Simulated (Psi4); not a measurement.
# r2SCAN/def2-TZVP (density fitting, core potential) run of TaCl5 (tantalum pentachloride), part 2 of 2

Psi4 1.11.

## 3. The doublet cation at the same level

Contents of cl5ta.dat:

```
memory 2.2 GB

molecule m {
  1 2
  Cl    -1.78743525    -3.27353477     2.13363308
  Ta    -0.00001890     0.00003779     0.00000000
  Cl     0.16746753    -2.45613374    -3.62789621
  Cl    -0.16797776     2.45624712     3.62783952
  Cl     4.27469277     0.42601986    -0.09087693
  Cl    -2.48672840     2.84734484    -2.04268056
  units bohr
  symmetry c1
}

set {
  basis def2-TZVP
  reference uks
  puream true
  e_convergence 1e-09
  d_convergence 1e-08
  scf_type df
  dft_radial_points 99
  dft_spherical_points 590
  maxiter 100
}

result, w = gradient("r2scan", return_wfn=True)
oeprop(w, "LOWDIN_CHARGES", "MAYER_INDICES", "MULLIKEN_CHARGES", title="R2SCAN")
```

Launch:

```
$ psi4 -i cl5ta.dat -o cl5ta.out -n 1
```

cl5ta.out:

```text
Psi4 1.11 release

gradient() will perform analytic gradient computation.

   => Loading Basis Set <=

    Name: DEF2-TZVP
    Role: ORBITAL
    Keyword: BASIS

    !!!  WARNING: ECP capability is in beta. Please check occupations closely.  !!!

         ---------------------------------------------------------
                                   SCF
                              UKS Reference
                        1 Threads,   2098 MiB Core
         ---------------------------------------------------------

  ==> Geometry <==

    Molecular point group: c1
    Full point group: C1

    Geometry (in Bohr), charge = 1, multiplicity = 2:

       Center              X                  Y                   Z               Mass
    ------------   -----------------  -----------------  -----------------  -----------------
         CL          -1.787427494476    -3.273548417403     2.133631222424    34.968852682000
         TA          -0.000011144476     0.000024142597    -0.000001857576   180.947995800000
         CL           0.167475285524    -2.456147387403    -3.627898067576    34.968852682000
         CL          -0.167970004476     2.456233472597     3.627837662424    34.968852682000
         CL           4.274700525524     0.426006212597    -0.090878787576    34.968852682000
         CL          -2.486720644476     2.847331192597    -2.042682417576    34.968852682000

  Running in c1 symmetry.

  Rotational constants: A =      0.03108  B =      0.02603  C =      0.02603 [cm^-1]
  Rotational constants: A =    931.75884  B =    780.35509  C =    780.27821 [MHz]
  Nuclear repulsion =  687.025810187545972

  Charge       = 1
  Multiplicity = 2
  Electrons    = 97
  Nalpha       = 49
  Nbeta        = 48

  ==> Algorithm <==

  SCF Algorithm Type is DF.
  DIIS enabled.
  MOM disabled.
  Fractional occupation disabled.
  Guess Type is SAD.
  Energy threshold   = 1.00e-09
  Density threshold  = 1.00e-08
  Integral threshold = 1.00e-12

  ==> Primary Basis <==

  Basis Set: DEF2-TZVP
    Blend: DEF2-TZVP
    Number of shells: 79
    Number of basis functions: 225
    Number of Cartesian functions: 256
    Spherical Harmonics?: true
    Max angular momentum: 3

  Core potential: DEF2-TZVP
    Number of shells: 4
    Number of ECP primitives: 10
    Number of ECP core electrons: 60
    Max angular momentum: 3

  ==> DFT Potential <==

   => LibXC <=

    Version 7.1.2

   => Composite Functional: R2SCAN <=

    r2SCAN Meta-GGA XC Functional  (0.1021/acs.jpclett.0c02405)

    Deriv               =              1
    GGA                 =           TRUE
    Meta                =           TRUE

    Exchange Hybrid     =          FALSE
    MP2 Hybrid          =          FALSE

   => Exchange Functionals <=

    1.0000   XC_MGGA_X_R2SCAN

   => Correlation Functionals <=

    1.0000   XC_MGGA_C_R2SCAN

   => LibXC Density Thresholds  <==

    XC_MGGA_C_R2SCAN:  1.00E-15
    XC_MGGA_X_R2SCAN:  1.00E-11

   => Molecular Quadrature <=

    Radial Scheme          =       TREUTLER
    Pruning Scheme         =           NONE
    Nuclear Scheme         =       TREUTLER

    Blocking Scheme        =         OCTREE
    BS radius alpha        =              1
    Pruning alpha          =              1
    Radial Points          =             99
    Spherical Points       =            590
    Total Points           =         331065
    Total Blocks           =           2592
    Max Points             =            256
    Max Functions          =            192
    Weights Tolerance      =       1.00E-15

   => Loading Basis Set <=

    Name: (DEF2-TZVP AUX)
    Role: JKFIT
    Keyword: DF_BASIS_SCF

  ==> Integral Setup <==

  DFHelper Memory: AOs need 0.317 GiB; user supplied 0.317 GiB.
  SCF_SUBTYPE=INCORE selected. In-core MEM_DF algorithm will be used.
  Using in-core AOs.

  ==> MemDFJK: Density-Fitted J/K Matrices <==

    J tasked:                   Yes
    K tasked:                    No
    wK tasked:                   No
    Memory [MiB]:               324
    Algorithm:                 Core
    Schwarz Cutoff:           1E-12
    Mask sparsity (%):       9.4894
    Fitting Condition:        1E-10

   => Auxiliary Basis Set <=

  Basis Set: (DEF2-TZVP AUX)
    Blend: DEF2-UNIVERSAL-JKFIT
    Number of shells: 235
    Number of basis functions: 867
    Number of Cartesian functions: 1116
    Spherical Harmonics?: true
    Max angular momentum: 6

  Cached 33.3% of DFT collocation blocks in 1.051 [GiB].

  Minimum eigenvalue in the overlap matrix is 4.7002181745E-03.
  Reciprocal condition number of the overlap matrix is 1.0177274177E-03.
    Using symmetric orthogonalization.

  ==> Pre-Iterations <==

  SCF Guess: Superposition of Atomic Densities via on-the-fly atomic UHF (no occupation information).

   -------------------------
    Irrep   Nso     Nmo
   -------------------------
     A        225     225
   -------------------------
    Total     225     225
   -------------------------

  ==> Iterations <==

                           Total Energy        Delta E     RMS |[F,P]|

   @DF-UKS iter SAD: -2358.03104888512053   -2.35803e+03   0.00000e+00
   @DF-UKS iter   1: -2357.78476742067369    2.46281e-01   2.89154e-03 DIIS/ADIIS
   @DF-UKS iter   2: -2355.88123323270338    1.90353e+00   9.42886e-03 DIIS/ADIIS
   @DF-UKS iter   3: -2357.84141496096800   -1.96018e+00   1.51050e-03 DIIS/ADIIS
   @DF-UKS iter   4: -2357.80163268812430    3.97823e-02   1.68241e-03 DIIS/ADIIS
   @DF-UKS iter   5: -2357.83430923047899   -3.26765e-02   1.39686e-03 DIIS/ADIIS
   @DF-UKS iter   6: -2357.88724259249921   -5.29334e-02   7.51827e-04 DIIS/ADIIS
   @DF-UKS iter   7: -2357.89022014508419   -2.97755e-03   6.34208e-04 DIIS/ADIIS
   @DF-UKS iter   8: -2357.89931398989847   -9.09384e-03   4.11459e-04 DIIS/ADIIS
   @DF-UKS iter   9: -2357.88513654108192    1.41774e-02   7.19474e-04 DIIS/ADIIS
[... 53 lines of further cycles ...]
   @DF-UKS iter  63: -2357.90673795039720   -1.94459e-05   3.47610e-05 DIIS
   @DF-UKS iter  64: -2357.90679003756213   -5.20872e-05   7.25995e-06 DIIS
   @DF-UKS iter  65: -2357.90679084715839   -8.09596e-07   5.67874e-06 DIIS
   @DF-UKS iter  66: -2357.90679216639501   -1.31924e-06   1.76124e-06 DIIS
   @DF-UKS iter  67: -2357.90679229675834   -1.30363e-07   3.63069e-07 DIIS
   @DF-UKS iter  68: -2357.90679230094338   -4.18504e-09   1.41763e-07 DIIS
   @DF-UKS iter  69: -2357.90679230131673   -3.73348e-10   1.09911e-07 DIIS
   @DF-UKS iter  70: -2357.90679229688158    4.43515e-09   3.31375e-07 DIIS
   @DF-UKS iter  71: -2357.90679230180513   -4.92355e-09   2.31939e-08 DIIS
   @DF-UKS iter  72: -2357.90679230182241   -1.72804e-11   8.71695e-09 DIIS
  Energy and wave function converged.

  ==> Post-Iterations <==

   Electrons on quadrature grid:
      Nalpha   =   49.0000008287 ; deviation = 8.287e-07
      Nbeta    =   48.0000008176 ; deviation = 8.176e-07
      Ntotal   =   97.0000016463 ; deviation = 1.646e-06

   @Spin Contamination Metric:   5.994625644E-03
   @S^2 Expected:                7.500000000E-01
   @S^2 Observed:                7.559946256E-01
   @S   Expected:                5.000000000E-01
   @S   Observed:                5.000000000E-01

    Orbital Energies [Eh]
    ---------------------

    Alpha Occupied:

       1A   -101.430568     2A   -101.412454     3A   -101.412424
       4A   -101.410343     5A   -101.410337     6A     -9.605916
       7A     -9.588536     8A     -9.588507     9A     -9.586072
[... 12 lines of this table left out ...]
      46A     -0.514736    47A     -0.508813    48A     -0.506054
      49A     -0.493185

    Alpha Virtual:

      50A     -0.350020    51A     -0.345480    52A     -0.311541
      53A     -0.311018    54A     -0.226908    55A     -0.149260
      56A     -0.076036    57A     -0.065324    58A     -0.064433
[... 55 lines of this table left out ...]
     224A     79.005363   225A    677.710944

    Beta Occupied:

       1A   -101.428045     2A   -101.411060     3A   -101.411034
       4A   -101.407639     5A   -101.407633     6A     -9.604807
       7A     -9.587938     8A     -9.587910     9A     -9.584879
[... 12 lines of this table left out ...]
      46A     -0.500320    47A     -0.499629    48A     -0.483346

    Beta Virtual:

      49A     -0.482824    50A     -0.346573    51A     -0.345162
      52A     -0.311697    53A     -0.310945    54A     -0.224625
      55A     -0.148017    56A     -0.073743    57A     -0.063027
[... 55 lines of this table left out ...]
     223A     42.187000   224A     78.998806   225A    677.710337

    Final Occupation by Irrep:
              A
    DOCC [    48 ]
    SOCC [     1 ]
    NA   [    49 ]
    NB   [    48 ]

  @DF-UKS Final Energy: -2357.90679230182241

   => Energetics <=

    Nuclear Repulsion Energy =            687.0258101875459715
    One-Electron Energy =               -4624.2470946433422796
    Two-Electron Energy =                1726.9632564335925053
    DFT Exchange-Correlation Energy =    -147.6487642796187743
    Empirical Dispersion Energy =           0.0000000000000000
    VV10 Nonlocal Energy =                  0.0000000000000000
    Total Energy =                      -2357.9067923018224064

  UHF NO Occupations:
  HONO-2 :   47  A 1.9996435
  HONO-1 :   48  A 1.9984546
  HONO-0 :   49  A 1.0000000
  LUNO+0 :   50  A 0.0015454
  LUNO+1 :   51  A 0.0003565
  LUNO+2 :   52  A 0.0003268
  LUNO+3 :   53  A 0.0001243

Computation Completed

Properties will be evaluated at   0.000000,   0.000000,   0.000000 [a0]

Properties computed using the SCF density matrix

 Multipole Moments:

 ------------------------------------------------------------------------------------
     Multipole            Electronic (a.u.)      Nuclear  (a.u.)        Total (a.u.)
 ------------------------------------------------------------------------------------

 L = 1.  Multiply by 2.5417464519 to convert [e a0] to [Debye]
 Dipole X            :          0.1792443            0.0008355            0.1800798
 Dipole Y            :          0.0199470           -0.0018099            0.0181371
 Dipole Z            :         -0.0041347            0.0001393           -0.0039954
 Magnitude           :                                                    0.1810349

 ------------------------------------------------------------------------------------

	total time  =        348 seconds =       5.80 minutes

         ------------------------------------------------------------
                                   SCF GRAD
         ------------------------------------------------------------

  ==> Geometry <==

    Molecular point group: c1
    Full point group: C1

    Geometry (in Bohr), charge = 1, multiplicity = 2:

       Center              X                  Y                   Z               Mass
    ------------   -----------------  -----------------  -----------------  -----------------
         CL          -1.787427494476    -3.273548417403     2.133631222424    34.968852682000
         TA          -0.000011144476     0.000024142597    -0.000001857576   180.947995800000
         CL           0.167475285524    -2.456147387403    -3.627898067576    34.968852682000
         CL          -0.167970004476     2.456233472597     3.627837662424    34.968852682000
         CL           4.274700525524     0.426006212597    -0.090878787576    34.968852682000
         CL          -2.486720644476     2.847331192597    -2.042682417576    34.968852682000

  Nuclear repulsion =  687.025810187545972

  ==> Basis Set <==

  Basis Set: DEF2-TZVP
    Blend: DEF2-TZVP
    Number of shells: 79
    Number of basis functions: 225
    Number of Cartesian functions: 256
    Spherical Harmonics?: true
    Max angular momentum: 3

  Core potential: DEF2-TZVP
    Number of shells: 4
    Number of ECP primitives: 10
    Number of ECP core electrons: 60
    Max angular momentum: 3

  ==> DFJKGrad: Density-Fitted SCF Gradients <==

    Gradient:                    1
    J tasked:                  Yes
    K tasked:                   No
    wK tasked:                  No
    Integrals threads:           1
    Memory [MiB]:             1573
    Schwarz Cutoff:          1E-12
    Fitting Condition:       1E-10

   => Auxiliary Basis Set <=

  Basis Set: (DEF2-TZVP AUX)
    Blend: DEF2-UNIVERSAL-JKFIT
    Number of shells: 235
    Number of basis functions: 867
    Number of Cartesian functions: 1116
    Spherical Harmonics?: true
    Max angular momentum: 6

  ==> DFT Potential <==

   => LibXC <=

    Version 7.1.2

   => Composite Functional: R2SCAN <=

    r2SCAN Meta-GGA XC Functional  (0.1021/acs.jpclett.0c02405)

    Deriv               =              1
    GGA                 =           TRUE
    Meta                =           TRUE

    Exchange Hybrid     =          FALSE
    MP2 Hybrid          =          FALSE

   => Exchange Functionals <=

    1.0000   XC_MGGA_X_R2SCAN

   => Correlation Functionals <=

    1.0000   XC_MGGA_C_R2SCAN

   => LibXC Density Thresholds  <==

    XC_MGGA_C_R2SCAN:  1.00E-15
    XC_MGGA_X_R2SCAN:  1.00E-11

   => Molecular Quadrature <=

    Radial Scheme          =       TREUTLER
    Pruning Scheme         =           NONE
    Nuclear Scheme         =       TREUTLER

    Blocking Scheme        =         OCTREE
    BS radius alpha        =              1
    Pruning alpha          =              1
    Radial Points          =             99
    Spherical Points       =            590
    Total Points           =         331065
    Total Blocks           =           2592
    Max Points             =            256
    Max Functions          =            192
    Weights Tolerance      =       1.00E-15

  -Total Gradient:
     Atom            X                  Y                   Z
    ------   -----------------  -----------------  -----------------
       1        0.001171396212    -0.003980087025     0.002748636114
       2        0.007987864942     0.000814702794    -0.000186335542
       3       -0.005097113599     0.003433748929     0.005901338936
       4       -0.004562214448    -0.004409027185    -0.005683628258
       5       -0.000007394279     0.000014375726    -0.000010541168
       6        0.000290071464     0.004115232926    -0.002772015816

	total time  =         13 seconds =       0.22 minutes

Properties will be evaluated at   0.000000,   0.000000,   0.000000 [a0]

Properties computed using the R2SCAN density matrix

  Mulliken Charges: (a.u.)
   Center  Symbol    Alpha    Beta     Spin     Total
       1    CL     8.59685  8.44959  0.14726 -0.04644
       2    TA     5.83992  5.96713 -0.12720  1.19295
       3    CL     8.66573  8.37874  0.28700 -0.04447
       4    CL     8.66571  8.37877  0.28695 -0.04448
       5    CL     8.63480  8.37635  0.25845 -0.01115
       6    CL     8.59698  8.44943  0.14755 -0.04641

   Total alpha = 49.00000, Total beta = 48.00000, Total charge =  1.00000

  Lowdin Charges: (a.u.)
   Center  Symbol    Alpha    Beta     Spin     Total
       1    CL     8.41576  8.27313  0.14263  0.31110
       2    TA     6.73435  6.82947 -0.09512 -0.56383
       3    CL     8.49262  8.21460  0.27802  0.29278
       4    CL     8.49260  8.21463  0.27797  0.29277
       5    CL     8.44880  8.19521  0.25359  0.35599
       6    CL     8.41587  8.27296  0.14291  0.31118

  Total alpha = 49.00000, Total beta = 48.00000, Total charge =  1.00000

  Mayer Bond Indices:

  Total Bond Index:
  Irrep: 1 Size: 6 x 6

                 1                   2                   3                   4                   5

    1     0.00000000000000     1.25329864701463     0.05932728632024     0.05932139475292     0.11872234116666
    2     1.25329864701463     0.00000000000000     1.04517897537790     1.04522880045175     1.19477530439265
    3     0.05932728632024     1.04517897537790     0.00000000000000     0.27152076418997     0.06843998273644
    4     0.05932139475292     1.04522880045175     0.27152076418997     0.00000000000000     0.06842431774228
    5     0.11872234116666     1.19477530439265     0.06843998273644     0.06842431774228     0.00000000000000
    6     0.06578209604762     1.25304240576412     0.05937991254576     0.05937031243353     0.11884527295629

                 6

    1     0.06578209604762
    2     1.25304240576412
    3     0.05937991254576
    4     0.05937031243353
    5     0.11884527295629
    6     0.00000000000000

  Alpha Contribution:
  Irrep: 1 Size: 6 x 6

                 1                   2                   3                   4                   5

    1     0.00000000000000     0.61162310204795     0.00967816939596     0.00967878513426     0.02068406301738
    2     0.61162310204795     0.00000000000000     0.51920173950026     0.51922941003039     0.56219884612818
    3     0.00967816939596     0.51920173950026     0.00000000000000     0.03936751565798     0.00841181807219
    4     0.00967878513426     0.51922941003039     0.03936751565798     0.00000000000000     0.00841214979990
    5     0.02068406301738     0.56219884612818     0.00841181807219     0.00841214979990     0.00000000000000
    6     0.02232862384549     0.61143623975990     0.00967436490736     0.00967489836120     0.02068038441778

                 6

    1     0.02232862384549
    2     0.61143623975990
    3     0.00967436490736
    4     0.00967489836120
    5     0.02068038441778
    6     0.00000000000000

  Beta Contribution:
  Irrep: 1 Size: 6 x 6

                 1                   2                   3                   4                   5

    1     0.00000000000000     0.64167554496668     0.04964911692429     0.04964260961865     0.09803827814928
    2     0.64167554496668     0.00000000000000     0.52597723587764     0.52599939042135     0.63257645826447
    3     0.04964911692429     0.52597723587764     0.00000000000000     0.23215324853199     0.06002816466424
    4     0.04964260961865     0.52599939042135     0.23215324853199     0.00000000000000     0.06001216794239
    5     0.09803827814928     0.63257645826447     0.06002816466424     0.06001216794239     0.00000000000000
    6     0.04345347220213     0.64160616600423     0.04970554763840     0.04969541407233     0.09816488853851

                 6

    1     0.04345347220213
    2     0.64160616600423
    3     0.04970554763840
    4     0.04969541407233
    5     0.09816488853851
    6     0.00000000000000

  Atomic Valences:

 #  #
 Irrep: 1
      1:    1.556451765302067
      2:    5.791524133001043
      3:    1.503846921170314
      4:    1.503865589570453
      5:    1.569207218994315
      6:    1.556419999747327

    Psi4 run time: 0:06:01.16
```

Wall time 6 min (1 thread of Intel Xeon 6975P-C (Granite Rapids), shared host); peak memory 1.7 GiB.

## 4. Summary of results

This closing draws on all 2 parts.

At r2SCAN/def2-TZVP (density fitting, core potential):

| quantity | value |
| --- | --- |
| singlet TaCl5: total energy | -2358.29905 Eh |
| singlet TaCl5: dipole moment | 0.00 D |
| singlet TaCl5: HOMO energy | -8.19 eV |
| singlet TaCl5: LUMO energy | -4.35 eV |
| singlet TaCl5: HOMO–LUMO gap | 3.84 eV |
| singlet TaCl5: largest force on an atom | 0.205 eV/Å |
| doublet cation: total energy | -2357.90679 Eh |
| doublet cation: HOMO energy (highest over α and β) | -13.15 eV |
| doublet cation: LUMO energy (lowest over α and β) | -13.14 eV |
| doublet cation: ⟨S²⟩ | 0.756 |
| doublet cation: largest force on an atom | 0.438 eV/Å |
| vertical ionisation energy (to the doublet cation) | 10.674 eV |

The vertical ionisation energy comes to 10.67 eV (1030 kJ/mol). −ε(HOMO) before ionisation, 8.19 eV, is 2.48 eV below this ionisation energy. Mulliken charges (doublet cation) run from -0.05 on Cl1 to +1.19 on Ta2.
